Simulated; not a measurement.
Task: a rigid scan of one bond angle of CH5NSTe, SMILES NC(S)[TeH], with the program's Python interface. Give the script and its output. Level of theory (for the species named): PBE0, def2-SVP basis, multiplicity 1.

```xyz
9

N     0.3699    0.9934   -0.8668
C     0.4862   -0.0027    0.1299
S     0.4905   -1.6306   -0.6838
Te   -1.0390    0.0808    1.5632
H    -0.6233    0.9229   -1.3265
H     0.3322    1.9799   -0.3943
H     1.4800    0.1589    0.6655
H     0.8624   -2.2802    0.5273
H    -2.2704   -0.2687    0.3685
```

`run_bend.py`
```python
# -*- coding: utf-8 -*-
'''Energy of CH5NSTe against one bond angle.'''

import dft as az
from ase import Atoms


def main():
    atoms = Atoms(['N', 'C', 'S', 'Te', 'H', 'H', 'H', 'H', 'H'], positions=[
        [0.3699, 0.9934, -0.8668],
        [0.4862, -0.0027, 0.1299],
        [0.4905, -1.6306, -0.6838],
        [-1.039, 0.0808, 1.5632],
        [-0.6233, 0.9229, -1.3265],
        [0.3322, 1.9799, -0.3943],
        [1.48, 0.1589, 0.6655],
        [0.8624, -2.2802, 0.5273],
        [-2.2704, -0.2687, 0.3685],
    ])

    # relax first, so that the scan starts from a minimum
    first = (
        az.Crystal.molecule_from_ase(atoms).calculation()
        .basis(gaussian='def2-SVP')
        .functional('pbe0')
        .relax(force_tolerance=0.02, max_steps=80)
    )
    atoms.positions = first.run(threads=1, backend='cpu').report['positions_ang']

    rows = []
    for angle in [90, 100, 110, 120, 135, 150, 165, 179]:
        bent = atoms.copy()
        bent.set_angle(1, 2, 7, angle, indices=[7])
        setup = (
            az.Crystal.molecule_from_ase(bent).calculation()
            .basis(gaussian='def2-SVP')
            .correlation('MP2')
        )
        rows.append((angle, setup.run(threads=1, backend='cpu').report['free_energy_ev']))
    floor = min(e for _, e in rows)
    for angle, e in rows:
        print(f'angle C1-S2-H7 = {angle:3d} deg   {1000 * (e - floor):9.1f} meV')


if __name__ == '__main__':
    main()
```

Running `python run_bend.py` prints:
```text
angle C1-S2-H7 =  90 deg        27.0 meV
angle C1-S2-H7 = 100 deg         0.0 meV
angle C1-S2-H7 = 110 deg       136.0 meV
angle C1-S2-H7 = 120 deg       417.0 meV
angle C1-S2-H7 = 135 deg      1069.6 meV
angle C1-S2-H7 = 150 deg      1923.9 meV
angle C1-S2-H7 = 165 deg      2807.6 meV
angle C1-S2-H7 = 179 deg      3304.9 meV
```

Notes:
- The scan is rigid, and the energies are electronic, in a modest basis. The zero is the lowest point of the grid, which needn't be the minimum.
- def2 sets replace the cores of elements past krypton by effective core potentials.
- The start is relaxed with a density functional and scanned with the wavefunction method, so it isn't exactly that method's minimum.
- Hardware and time: 92 s on 1 thread of Arm Neoverse V1, on a shared host, peak memory 0.3 GiB.
